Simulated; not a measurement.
# KTaH6: one candidate of a structure search, part 2 of 3

Where does this trial cell of KTaH6 go when cell and atoms are let free?

DFT PBE, scalar-relativistic, plane waves, PAW.

### 3 Rough relaxation on the coarse mesh

Contents of input.yaml:

```yaml
crystal:
  lattice:
    - [4.18799804, 0.0, 0.0]
    - [0.0, 4.18799804, 0.0]
    - [0.0, 0.0, 8.37599608]
  atoms:
    - { symbol: K, position: [0.0, 0.0, 0.0] }
    - { symbol: Ta, position: [0.0, 0.0, 0.5] }
    - { symbol: H, position: [0.5, 0.0, 0.0] }
    - { symbol: H, position: [0.5, 0.0, 0.5] }
    - { symbol: H, position: [0.0, 0.5, 0.0] }
    - { symbol: H, position: [0.0, 0.5, 0.5] }
    - { symbol: H, position: [0.0, 0.0, 0.25] }
    - { symbol: H, position: [0.0, 0.0, 0.75] }
basis:
  ecutwfc: 420
kpoints:
  mp_grid: { grid: [4, 4, 2] }
hamiltonian:
  xc: pbe
scf:
  occupations: { method: gaussian, width: 0.1 }
  lower_state_search: "off"
output:
  forces: true
  stress: true
  eigenvalues: true
relax:
  adjacent_minimum: "off"
  f_tol: 0.04
  max_steps: 70
  cell: { stress_tol: 0.4 }
```

Command:

```console
> dft run input.yaml --threads 1 --pin off --max-ram 2048MiB --backend cpu --events-out ev --progress --plain --runs-dir out
```

Standard output:

```text
Warning: RAYON_NUM_THREADS=1 ignored (pool sized by the plan → 1); use --threads N
Engine: dft, aarch64-unknown-linux-gnu
Pseudopotentials: kind: paw
Pseudopotential: K, paw, valence charge 9, recommended cutoff 420 eV (normal), K.paw
Pseudopotential: Ta, paw, valence charge 13, recommended cutoff 420 eV (normal), Ta.paw
Pseudopotential: H, paw, valence charge 1, recommended cutoff 420 eV (normal), H.paw
Functional definition: PBE
  parameter kappa = 0.804
  parameter beta = 0.06672455060314922
  exchange = pbe_x(kappa = kappa, mu = beta*pi^2/3)
  correlation = pbe_c(beta = beta)
Crystal: 8 atoms, lattice volume = 146.909 Å³
Basis set: ecut = 420 eV, 2787 PW (Γ), exchange–correlation on 60×60×120 points (8 copies of the dense FFT grid, shifted against one another)
Bands: 22, of which v1, the nominal top of the filled ones, is band 14 counted from 1 (13 counted from 0)
Symmetry: 16 space group operations
Space group: P4/mmm (ITA 123), of the structure as read, at distance tolerance 5.3e-5 Å
k-points: 12 of 32
Non-local potential: K, projectors of the file, l = 0: 3, l = 1: 2, l = 2: 2
Non-local potential: Ta, projectors of the file, l = 0: 3, l = 1: 2, l = 2: 2, l = 3: 1
Non-local potential: H, projectors of the file, l = 0: 2, l = 1: 1
PAW form: soft (Blöchl's): semilocal exchange-correlation on the pseudo side does not see the compensation charge
PAW one-centre angular grid: K, 110 points (default); XC on 64 Gauss nodes
PAW one-centre angular grid: Ta, 590 points (default); XC on 64 Gauss nodes
PAW one-centre angular grid: H, 110 points (default); XC on 64 Gauss nodes
Initial density: superposition of atomic densities (neutral atoms: chi_scale 0, normalization atom), corrected by the library's trained network
Initial wavefunctions: pseudopotential atomic-orbital guess
Functional: x = pbe(κ = 0.804, μ = 0.2195149727645171), c = pbe(β = 0.06672455060314922)
SCF iter   1: F=—  HF=-11556.659301 eV  |F-HF|=—  |Δ(HF+E_count)|=         —  Δρ=3.63e-2  dr2=9.78e0  ethr=1.77e-3  ⟨swp⟩=5.9  Hψ=1393  notcnv=0  defer=1
preconditioner: auto → LDOS  [metal: Δε(μ)=0.068 eV  Ē_g=8.876 eV  σ=0.100 eV  W_gap=0.36  n_scr=16 (ndim 8)  ℏωp=13.0 eV  f_vac=0.155  D(μ)=4.46/eV (n_scr^D=38)  β→1.0]
SCF iter   2: F=—  HF=-11556.403631 eV  |F-HF|=—  |Δ(HF+E_count)|=   2.56e-1  Δρ=2.74e-2  dr2=3.64e0  ethr=1.77e-3  ⟨swp⟩=3.0  Hψ=512  notcnv=0  defer=31
SCF iter   3: F=—  HF=-11556.250661 eV  |F-HF|=—  |Δ(HF+E_count)|=   1.53e-1  Δρ=5.45e-3  dr2=6.21e-2  ethr=1.77e-3  ⟨swp⟩=2.0  Hψ=333  notcnv=0  defer=33
SCF iter   4: F=—  HF=-11556.258101 eV  |F-HF|=—  |Δ(HF+E_count)|=   7.44e-3  Δρ=4.65e-3  dr2=1.45e-1  ethr=2.22e-4  ⟨swp⟩=1.9  Hψ=365  notcnv=0  defer=25  recentre
SCF iter   5: F=—  HF=-11556.254891 eV  |F-HF|=—  |Δ(HF+E_count)|=   3.21e-3  Δρ=2.35e-3  dr2=1.24e-2  ethr=2.22e-4  ⟨swp⟩=1.0  Hψ=238  notcnv=0  defer=25
SCF iter   6: F=—  HF=-11556.255619 eV  |F-HF|=—  |Δ(HF+E_count)|=   7.28e-4  Δρ=3.17e-4  dr2=2.83e-4  ethr=4.42e-5  ⟨swp⟩=1.6  Hψ=248  notcnv=0  defer=25
SCF iter   7: F=—  HF=-11556.255644 eV  |F-HF|=—  |Δ(HF+E_count)|=   2.56e-5  Δρ=1.07e-4  dr2=2.20e-5  ethr=1.01e-6  ⟨swp⟩=1.9  Hψ=270  notcnv=0  defer=24
SCF iter   8: F=—  HF=-11556.255631 eV  |F-HF|=—  |Δ(HF+E_count)|=   1.37e-5  Δρ=7.52e-5  dr2=2.84e-5  ethr=7.86e-8  ⟨swp⟩=2.0  Hψ=320  notcnv=0  defer=24
SCF iter   9: F=—  HF=-11556.255630 eV  |F-HF|=—  |Δ(HF+E_count)|=   2.50e-7  Δρ=5.97e-5  dr2=1.44e-5  ethr=7.86e-8  ⟨swp⟩=1.2  Hψ=242  notcnv=0  defer=24
SCF iter  10: F=—  HF=-11556.255630 eV  |F-HF|=—  |Δ(HF+E_count)|=   2.55e-7  Δρ=3.25e-5  dr2=4.74e-6  ethr=5.14e-8  ⟨swp⟩=1.0  Hψ=239  notcnv=0  defer=24
SCF iter  11: F=—  HF=-11556.255630 eV  |F-HF|=—  |Δ(HF+E_count)|=   2.84e-8  Δρ=9.89e-6  dr2=2.94e-7  ethr=1.69e-8  ⟨swp⟩=1.0  Hψ=239  notcnv=0  defer=24
SCF iter  12: F=-11556.255630 eV  HF=-11556.255630 eV  |F-HF|=3.96e-8  |Δ(HF+E_count)|=   1.54e-8  Δρ=4.07e-6  dr2=5.28e-8  ethr=3.57e-10  ⟨swp⟩=10.1  Hψ=1058  notcnv=0
SCF 1 converged in 12 iterations: F = -11556.255630 eV  dr2 = 5.28e-8
relax step   1: F+E_penalty+E_count = -11556.25563008 eV  Δ(F+E_penalty+E_count) = +0.000e0 eV  max|allowed force component| = 2.821e0 eV/Å  Δτ_max = 0.0000 Å  P = -3.798 GPa  Ω = 146.909 Å³  (12 SCF iters, dr2 threshold 1.00e-7 eV, accepted)
Crystal: 8 atoms, lattice volume = 142.908 Å³
Basis set: ecut = 420 eV, 2771 PW (Γ), exchange–correlation on 60×60×120 points (8 copies of the dense FFT grid, shifted against one another)
Initial density: handed on by an earlier stage of this run
Initial wavefunctions: those handed on with the density
iter 1 solved again at ethr=5.19e-4 eV; its pass at ethr=3.10e-3 eV (dr2=1.45e-1 eV) is discarded
SCF iter   1: F=—  HF=-11557.130846 eV  |F-HF|=—  |Δ(HF+E_count)|=         —  Δρ=1.10e-2  dr2=1.56e-1  ethr=5.19e-4  ⟨swp⟩=1.0  Hψ=1442  notcnv=0
preconditioner: auto → LDOS  [metal: Δε(μ)=0.007 eV  Ē_g=8.863 eV  σ=0.100 eV  W_gap=0.04  n_scr=16 (ndim 8)  ℏωp=13.2 eV  f_vac=0.145  D(μ)=7.14/eV (n_scr^D=54)  β→1.0]
SCF iter   2: F=—  HF=-11557.092644 eV  |F-HF|=—  |Δ(HF+E_count)|=   3.82e-2  Δρ=5.83e-3  dr2=7.95e-2  ethr=5.19e-4  ⟨swp⟩=2.2  Hψ=419  notcnv=0
SCF iter   3: F=—  HF=-11557.088976 eV  |F-HF|=—  |Δ(HF+E_count)|=   3.67e-3  Δρ=1.87e-3  dr2=1.49e-2  ethr=2.84e-4  ⟨swp⟩=1.8  Hψ=376  notcnv=0  defer=6
SCF iter   4: F=—  HF=-11557.088761 eV  |F-HF|=—  |Δ(HF+E_count)|=   2.15e-4  Δρ=9.46e-4  dr2=1.39e-3  ethr=5.31e-5  ⟨swp⟩=1.0  Hψ=240  notcnv=0  defer=6
SCF iter   5: F=—  HF=-11557.088681 eV  |F-HF|=—  |Δ(HF+E_count)|=   8.03e-5  Δρ=4.22e-4  dr2=2.89e-4  ethr=4.96e-6  ⟨swp⟩=1.5  Hψ=246  notcnv=0  defer=6
SCF iter   6: F=—  HF=-11557.088688 eV  |F-HF|=—  |Δ(HF+E_count)|=   7.52e-6  Δρ=1.02e-4  dr2=1.71e-5  ethr=1.03e-6  ⟨swp⟩=2.0  Hψ=305  notcnv=0  defer=6
SCF iter   7: F=—  HF=-11557.088695 eV  |F-HF|=—  |Δ(HF+E_count)|=   6.87e-6  Δρ=6.73e-5  dr2=1.01e-5  ethr=6.12e-8  ⟨swp⟩=2.3  Hψ=353  notcnv=0  defer=6
SCF iter   8: F=—  HF=-11557.088695 eV  |F-HF|=—  |Δ(HF+E_count)|=   1.61e-7  Δρ=4.32e-5  dr2=5.54e-6  ethr=3.62e-8  ⟨swp⟩=1.0  Hψ=240  notcnv=0  defer=6
SCF iter   9: F=-11557.088695 eV  HF=-11557.088696 eV  |F-HF|=1.88e-7  |Δ(HF+E_count)|=   1.90e-7  Δρ=1.10e-5  dr2=2.72e-7  ethr=2.86e-9  ⟨swp⟩=7.2  Hψ=1111  notcnv=0
SCF 2 converged in 9 iterations: F = -11557.088695 eV  dr2 = 2.72e-7
relax step   2: F+E_penalty+E_count = -11557.08869544 eV  Δ(F+E_penalty+E_count) = -8.331e-1 eV  max|allowed force component| = 8.893e-1 eV/Å  Δτ_max = 0.1950 Å  P = -1.889 GPa  Ω = 142.908 Å³  energy of the carried Pulay correction = +2.014e-3 eV  (9 SCF iters, dr2 threshold 8.00e-7 eV, accepted)
Crystal: 8 atoms, lattice volume = 138.487 Å³
Basis set: ecut = 420 eV, 2709 PW (Γ), exchange–correlation on 60×60×120 points (8 copies of the dense FFT grid, shifted against one another)
SCF iter   1: F=—  HF=-11557.475651 eV  |F-HF|=—  |Δ(HF+E_count)|=         —  Δρ=1.39e-2  dr2=1.01e0  ethr=3.10e-3  ⟨swp⟩=6.1  Hψ=1266  notcnv=0
preconditioner: auto → LDOS  [insulator: Δε(μ)=0.127 eV  Ē_g=9.110 eV  σ=0.100 eV  W_gap=0.56  n_scr=16 (ndim 8)  ℏωp=13.4 eV  f_vac=0.147  D(μ)=5.08/eV (n_scr^D=38)  ε∞_Penn≈3.2  β→1.0]
SCF iter   2: F=—  HF=-11557.412676 eV  |F-HF|=—  |Δ(HF+E_count)|=   6.30e-2  Δρ=7.97e-3  dr2=2.27e-1  ethr=3.10e-3  ⟨swp⟩=2.0  Hψ=395  notcnv=0  defer=20
SCF iter   3: F=—  HF=-11557.405862 eV  |F-HF|=—  |Δ(HF+E_count)|=   6.81e-3  Δρ=2.07e-3  dr2=8.18e-3  ethr=8.11e-4  ⟨swp⟩=1.8  Hψ=267  notcnv=0  defer=27
SCF iter   4: F=—  HF=-11557.405419 eV  |F-HF|=—  |Δ(HF+E_count)|=   4.43e-4  Δρ=1.13e-3  dr2=1.56e-3  ethr=2.92e-5  ⟨swp⟩=1.9  Hψ=248  notcnv=0  defer=27
SCF iter   5: F=—  HF=-11557.405415 eV  |F-HF|=—  |Δ(HF+E_count)|=   4.45e-6  Δρ=5.69e-4  dr2=3.77e-4  ethr=5.57e-6  ⟨swp⟩=2.1  Hψ=285  notcnv=0  defer=27
SCF iter   6: F=—  HF=-11557.405333 eV  |F-HF|=—  |Δ(HF+E_count)|=   8.12e-5  Δρ=2.08e-4  dr2=5.44e-5  ethr=1.34e-6  ⟨swp⟩=2.0  Hψ=305  notcnv=0  defer=27
SCF iter   7: F=—  HF=-11557.405344 eV  |F-HF|=—  |Δ(HF+E_count)|=   1.10e-5  Δρ=8.24e-5  dr2=1.46e-5  ethr=1.94e-7  ⟨swp⟩=2.0  Hψ=327  notcnv=0  defer=27
SCF iter   8: F=—  HF=-11557.405346 eV  |F-HF|=—  |Δ(HF+E_count)|=   1.22e-6  Δρ=2.96e-5  dr2=2.22e-6  ethr=5.20e-8  ⟨swp⟩=1.7  Hψ=300  notcnv=0  defer=27
SCF iter   9: F=-11557.405346 eV  HF=-11557.405346 eV  |F-HF|=6.60e-10  |Δ(HF+E_count)|=   6.87e-8  Δρ=8.47e-6  dr2=7.01e-8  ethr=2.86e-9  ⟨swp⟩=9.8  Hψ=1103  notcnv=0
SCF 3 converged in 9 iterations: F = -11557.405346 eV  dr2 = 7.01e-8
relax step   3: F+E_penalty+E_count = -11557.40534556 eV  Δ(F+E_penalty+E_count) = -3.167e-1 eV  max|allowed force component| = 2.242e-1 eV/Å  Δτ_max = 0.1406 Å  P = +0.080 GPa  Ω = 138.487 Å³  energy of the carried Pulay correction = +4.305e-3 eV  (9 SCF iters, dr2 threshold 8.00e-7 eV, accepted)
Crystal: 8 atoms, lattice volume = 139.800 Å³
Basis set: ecut = 420 eV, 2751 PW (Γ), exchange–correlation on 60×60×120 points (8 copies of the dense FFT grid, shifted against one another)
SCF iter   1: F=—  HF=-11557.506861 eV  |F-HF|=—  |Δ(HF+E_count)|=         —  Δρ=1.28e-2  dr2=1.23e0  ethr=3.10e-3  ⟨swp⟩=6.1  Hψ=1191  notcnv=0  defer=1
preconditioner: auto → LDOS  [metal: Δε(μ)=0.041 eV  Ē_g=9.206 eV  σ=0.100 eV  W_gap=0.22  n_scr=18 (ndim 8)  ℏωp=13.3 eV  f_vac=0.173  D(μ)=6.72/eV (n_scr^D=56)  β→1.0]
SCF iter   2: F=—  HF=-11557.458570 eV  |F-HF|=—  |Δ(HF+E_count)|=   4.83e-2  Δρ=4.25e-3  dr2=3.66e-2  ethr=3.10e-3  ⟨swp⟩=1.7  Hψ=373  notcnv=0  defer=21
SCF iter   3: F=—  HF=-11557.459778 eV  |F-HF|=—  |Δ(HF+E_count)|=   1.21e-3  Δρ=1.06e-3  dr2=1.10e-3  ethr=1.31e-4  ⟨swp⟩=2.0  Hψ=316  notcnv=0  defer=31
SCF iter   4: F=—  HF=-11557.459764 eV  |F-HF|=—  |Δ(HF+E_count)|=   1.42e-5  Δρ=5.57e-4  dr2=3.64e-4  ethr=3.93e-6  ⟨swp⟩=1.2  Hψ=257  notcnv=0  defer=31
SCF iter   5: F=—  HF=-11557.459599 eV  |F-HF|=—  |Δ(HF+E_count)|=   1.64e-4  Δρ=3.26e-4  dr2=1.53e-4  ethr=1.30e-6  ⟨swp⟩=2.1  Hψ=289  notcnv=0  defer=31
SCF iter   6: F=—  HF=-11557.459604 eV  |F-HF|=—  |Δ(HF+E_count)|=   4.28e-6  Δρ=1.05e-4  dr2=1.29e-5  ethr=5.47e-7  ⟨swp⟩=1.5  Hψ=243  notcnv=0  defer=31
SCF iter   7: F=—  HF=-11557.459607 eV  |F-HF|=—  |Δ(HF+E_count)|=   3.70e-6  Δρ=4.35e-5  dr2=4.90e-6  ethr=4.61e-8  ⟨swp⟩=2.2  Hψ=336  notcnv=0  defer=31
SCF iter   8: F=-11557.459607 eV  HF=-11557.459607 eV  |F-HF|=7.53e-8  |Δ(HF+E_count)|=   8.38e-8  Δρ=1.25e-5  dr2=2.83e-7  ethr=2.86e-9  ⟨swp⟩=8.2  Hψ=1167  notcnv=0
SCF 4 converged in 8 iterations: F = -11557.459607 eV  dr2 = 2.83e-7
relax step   4: F+E_penalty+E_count = -11557.45960740 eV  Δ(F+E_penalty+E_count) = -5.426e-2 eV  max|allowed force component| = 2.256e-1 eV/Å  Δτ_max = 0.0343 Å  P = -0.035 GPa  Ω = 139.800 Å³  energy of the carried Pulay correction = +3.617e-3 eV  (8 SCF iters, dr2 threshold 8.00e-7 eV, accepted)
Crystal: 8 atoms, lattice volume = 140.742 Å³
Basis set: ecut = 420 eV, 2775 PW (Γ), exchange–correlation on 60×60×120 points (8 copies of the dense FFT grid, shifted against one another)
iter 1 solved again at ethr=2.41e-4 eV; its pass at ethr=3.10e-3 eV (dr2=6.74e-2 eV) is discarded
SCF iter   1: F=—  HF=-11557.467378 eV  |F-HF|=—  |Δ(HF+E_count)|=         —  Δρ=3.20e-3  dr2=6.72e-2  ethr=2.41e-4  ⟨swp⟩=1.0  Hψ=1205  notcnv=0
preconditioner: auto → LDOS  [metal: Δε(μ)=0.083 eV  Ē_g=9.274 eV  σ=0.100 eV  W_gap=0.44  n_scr=18 (ndim 8)  ℏωp=13.3 eV  f_vac=0.176  D(μ)=6.28/eV (n_scr^D=56)  β→1.0]
SCF iter   2: F=—  HF=-11557.464638 eV  |F-HF|=—  |Δ(HF+E_count)|=   2.74e-3  Δρ=5.90e-4  dr2=3.15e-4  ethr=2.40e-4  ⟨swp⟩=1.2  Hψ=266  notcnv=0
SCF iter   3: F=—  HF=-11557.464775 eV  |F-HF|=—  |Δ(HF+E_count)|=   1.37e-4  Δρ=2.16e-4  dr2=8.21e-5  ethr=1.12e-6  ⟨swp⟩=2.2  Hψ=349  notcnv=0
SCF iter   4: F=—  HF=-11557.464766 eV  |F-HF|=—  |Δ(HF+E_count)|=   8.73e-6  Δρ=8.21e-5  dr2=1.90e-5  ethr=2.93e-7  ⟨swp⟩=2.0  Hψ=296  notcnv=0
SCF iter   5: F=—  HF=-11557.464767 eV  |F-HF|=—  |Δ(HF+E_count)|=   7.84e-7  Δρ=1.69e-5  dr2=8.73e-7  ethr=6.79e-8  ⟨swp⟩=1.7  Hψ=276  notcnv=0
SCF iter   6: F=-11557.464767 eV  HF=-11557.464767 eV  |F-HF|=1.25e-7  |Δ(HF+E_count)|=   1.04e-7  Δρ=4.85e-6  dr2=1.63e-7  ethr=2.86e-9  ⟨swp⟩=5.8  Hψ=1064  notcnv=0
SCF 5 converged in 6 iterations: F = -11557.464767 eV  dr2 = 1.63e-7
relax step   5: F+E_penalty+E_count = -11557.46476665 eV  Δ(F+E_penalty+E_count) = -5.159e-3 eV  max|allowed force component| = 3.600e-2 eV/Å  Δτ_max = 0.0216 Å  P = +0.113 GPa  Ω = 140.742 Å³  energy of the carried Pulay correction = +3.128e-3 eV  (6 SCF iters, dr2 threshold 8.00e-7 eV, accepted)
Basis set: ecut = 420 eV, 2775 PW (Γ), exchange–correlation on 54×54×128 points (8 copies of the dense FFT grid, shifted against one another)
Initial wavefunctions: pseudopotential atomic-orbital guess (no wavefunctions were taken with the density)
iter 1 solved again at ethr=5.51e-8 eV; its pass at ethr=3.10e-3 eV (dr2=1.54e-5 eV) is discarded
SCF iter   1: F=—  HF=-11557.462222 eV  |F-HF|=—  |Δ(HF+E_count)|=         —  Δρ=3.48e-4  dr2=1.10e-5  ethr=5.51e-8  ⟨swp⟩=3.0  Hψ=2072  notcnv=0
preconditioner: auto → LDOS  [metal: Δε(μ)=0.037 eV  Ē_g=9.283 eV  σ=0.100 eV  W_gap=0.20  n_scr=18 (ndim 8)  ℏωp=13.3 eV  f_vac=0.174  D(μ)=6.61/eV (n_scr^D=56)  β→1.0]
SCF iter   2: F=—  HF=-11557.466342 eV  |F-HF|=—  |Δ(HF+E_count)|=   4.12e-3  Δρ=1.40e-5  dr2=3.34e-7  ethr=3.93e-8  ⟨swp⟩=2.2  Hψ=391  notcnv=0
SCF iter   3: F=—  HF=-11557.466342 eV  |F-HF|=—  |Δ(HF+E_count)|=   2.57e-7  Δρ=3.38e-6  dr2=2.29e-8  ethr=1.19e-9  ⟨swp⟩=2.1  Hψ=345  notcnv=0
SCF iter   4: F=-11557.466342 eV  HF=-11557.466342 eV  |F-HF|=4.40e-10  |Δ(HF+E_count)|=   8.57e-9  Δρ=9.94e-7  dr2=2.36e-9  ethr=1.83e-11  ⟨swp⟩=6.9  Hψ=1133  notcnv=0
SCF 6 converged in 4 iterations: F = -11557.466342 eV  dr2 = 2.36e-9
relax step   6: F+E_penalty+E_count = -11557.46634203 eV  Δ(F+E_penalty+E_count) = -1.575e-3 eV  max|allowed force component| = 3.507e-2 eV/Å  Δτ_max = 0.0000 Å  P = +0.124 GPa  Ω = 140.742 Å³  stress off target by 1.71e-1 GPa  SCF on the basis re-selected at this cell (its energy is not comparable with the rows above)  (4 SCF iters)
basis re-selected at this cell: Δ(F+E_penalty+E_count) = -1.575e-3 eV, ΔP = +0.011 GPa vs the last step (what re-selecting the basis moved, of the pressure what is left beyond the Pulay correction that the steps carried, after the strain that the cell walked since its last selection, with what the two solves' SCF thresholds leave and, on support functions, any second-order correction that the steps lacked; it is no measure of the basis error at this ecutwfc). The dense FFT grid was sized anew with the basis: this SCF ran on 27×27×64 points, the steps before it on 30×30×60, so part of this shift can come from that change (see relax.cell in the input reference). This SCF's stress stands 1.71e-1 GPa from its target on what of the cell is left free (relax.cell.stress_tol is 4.00e-1 GPa) and its largest allowed force component is 3.51e-2 eV/Å (relax.f_tol is 4.00e-2 eV/Å): within both
SCF converged after 4 iterations
Free energy (F): -11557.466342 eV
Harris-Foulkes:  -11557.466342 eV  (|F-HF|=4.40e-10)
Internal energy: -11557.433296 eV  (E = F + TS)
E sigma→0 (E₀):  -11557.449819 eV
Entropy (-TS):   -0.033046 eV (-4.131 meV/atom)
Fermi energy:    0.727784 eV
--- Per-component energies (eV) ---
  E_band       = -492.309683
  E_kinetic    = 694.019915
  E_local      = -2309.307048  (includes V_loc(G=0)·N_el)
  E_nonlocal   = 34.117222
  E_hartree    = 831.758104
  E_xc         = -401.780652
  E_vxc        = -430.699066  (∫ρ·V_xc dr)
  E_paw        = -9180.169200  (= ΣΔE_a)
  E_vpaw       = -143.948825  (= ΣTr[D̂ρ^β])
  E_aug_tail   = -0.007033  (compensation charges beyond the density's cutoff)
  E_ewald      = -1226.064605
  E_smearing   = -0.033046  (= −TS)
  E_closure    = -0.000000  (closes the sum)
  Σ components = -11557.466342   (vs F -11557.466342, Δ=0.00e0)
--- Forces (eV/Å), atoms counted from 1 ---
  atom   1  K      0.00000000     0.00000000     0.00000000
  atom   2  Ta     0.00000000     0.00000000     0.00000000
  atom   3  H      0.00000000     0.00000000     0.00000000
  atom   4  H      0.00000000     0.00000000     0.00000000
  atom   5  H      0.00000000    -0.00000000     0.00000000
  atom   6  H      0.00000000     0.00000000     0.00000000
  atom   7  H      0.00000000     0.00000000     0.03506643
  atom   8  H      0.00000000     0.00000000    -0.03506643
  max |Σ_I F_I| component: 6.94e-18 eV/Å
--- Stress (GPa, compression-positive) ---
        0.101247       0.000000       0.000000
        0.000000       0.101247       0.000000
        0.000000       0.000000       0.170752
  P = ⅓ Tr σ = 0.1244 GPa (1.244 kbar)
--- Band table (eV; the first three rows and the last of 12) ---
  k-point 0: bands = ["-68.6636", "-35.0969", "-35.0969", "-34.8481", "-27.6446", "-11.1653", "-11.1653", "-11.1282", "-5.9897", "-4.3282", "-2.9198", "-1.4528", "-0.8761", "-0.1164", "1.6645", "1.6645", "1.8046", "5.8536", "7.1909", "7.6831", "7.9451", "7.9451"]
  k-point 1: bands = ["-68.6636", "-35.0969", "-35.0969", "-34.8481", "-27.6446", "-11.1653", "-11.1653", "-11.1292", "-5.9843", "-4.3283", "-2.8241", "-1.7544", "-0.6744", "-0.1168", "1.6652", "1.6652", "1.8046", "5.6034", "7.3456", "7.9046", "7.9046", "8.3430"]
  k-point 2: bands = ["-68.6633", "-35.1169", "-35.0960", "-34.8472", "-27.6303", "-11.4556", "-11.1541", "-11.1136", "-5.4619", "-3.8294", "-2.8041", "-0.9313", "-0.6662", "0.4378", "1.1566", "1.4197", "1.7069", "4.4849", "6.0920", "6.6517", "8.1541", "8.4017"]
  k-point 11: bands = ["-68.6623", "-35.1349", "-35.1349", "-34.8444", "-27.5879", "-11.6820", "-11.6820", "-11.0723", "-2.7248", "-2.1272", "-2.1272", "-0.1357", "-0.0380", "0.7999", "0.7999", "1.6660", "1.7450", "1.7450", "2.2613", "5.2538", "6.9918", "6.9918"]
--- Relaxed structure (5 steps of the walk, 5 accepted, 1 SCFs on fresh bases) ---
  F+E_penalty+E_count = -11557.46634203 eV   max|allowed force component| = 3.507e-2 eV/Å   (the final SCF, on the basis selected at the relaxed cell)
  cell:  # Å, volume = 140.7418 Å³
    - [3.9287899537162416, 6.114446439474708e-34, 0.0]
    - [6.114446439474708e-34, 3.9287899537162416, 0.0]
    - [0.0, 0.0, 9.118123579737425]
  atoms:
    - { symbol: K, position: [-1.566203807867204e-34, -4.173175307413901e-35, 4.1421305822215884e-19] }
    - { symbol: Ta, position: [-6.662260498841657e-35, 5.33295203395638e-36, 0.49999999999999994] }
    - { symbol: H, position: [0.49999999999999994, -1.8468854938648909e-35, 4.1421305822215884e-19] }
    - { symbol: H, position: [0.49999999999999994, -7.151769359221403e-36, 0.49999999999999994] }
    - { symbol: H, position: [3.2974484471010464e-34, 0.49999999999999994, 4.1421305822215884e-19] }
    - { symbol: H, position: [4.165091674857156e-34, 0.49999999999999994, 0.49999999999999994] }
    - { symbol: H, position: [-1.7584146264384287e-34, -1.9052672845524302e-35, 0.2967447937889773] }
    - { symbol: H, position: [-2.2110980496155287e-34, -1.9052672845524302e-35, 0.7032552062110227] }
```

Wall time 14 s (1 thread of Arm Neoverse V2, shared host); peak memory 0.38 GiB.

Step by step:

```csv
step,energy from step 1 (eV/cell),largest force component (eV/Å),pressure (GPa),volume (Å³)
1,0.0000,2.8206,-3.80,146.91
2,-0.8331,0.8893,-1.89,142.91
3,-1.1497,0.2242,0.08,138.49
4,-1.2040,0.2256,-0.04,139.80
5,-1.2091,0.0360,0.11,140.74
6,-1.2107,0.0351,0.12,140.74
```

Step 1 is the start. Step 6 repeats the geometry before it on a plane-wave basis chosen anew for that cell, so its energy need not be comparable with the rows above.

|  | before | after | change |
| --- | --- | --- | --- |
| a (Å) | 4.188 | 3.929 | -6.2 % |
| b (Å) | 4.188 | 3.929 | -6.2 % |
| c (Å) | 8.376 | 9.118 | +8.9 % |
| volume (Å³/atom) | 18.36 | 17.59 | -4.2 % |
| shortest distance (Å) | 2.094 | 1.853 | -11.5 % |
| space group (0.01 Å) | P4/mmm | P4/mmm | same |

Forces and stress were held to the start's 16 operations: a distortion of lower symmetry was not tested.

(Continued in part 3 of 3.)
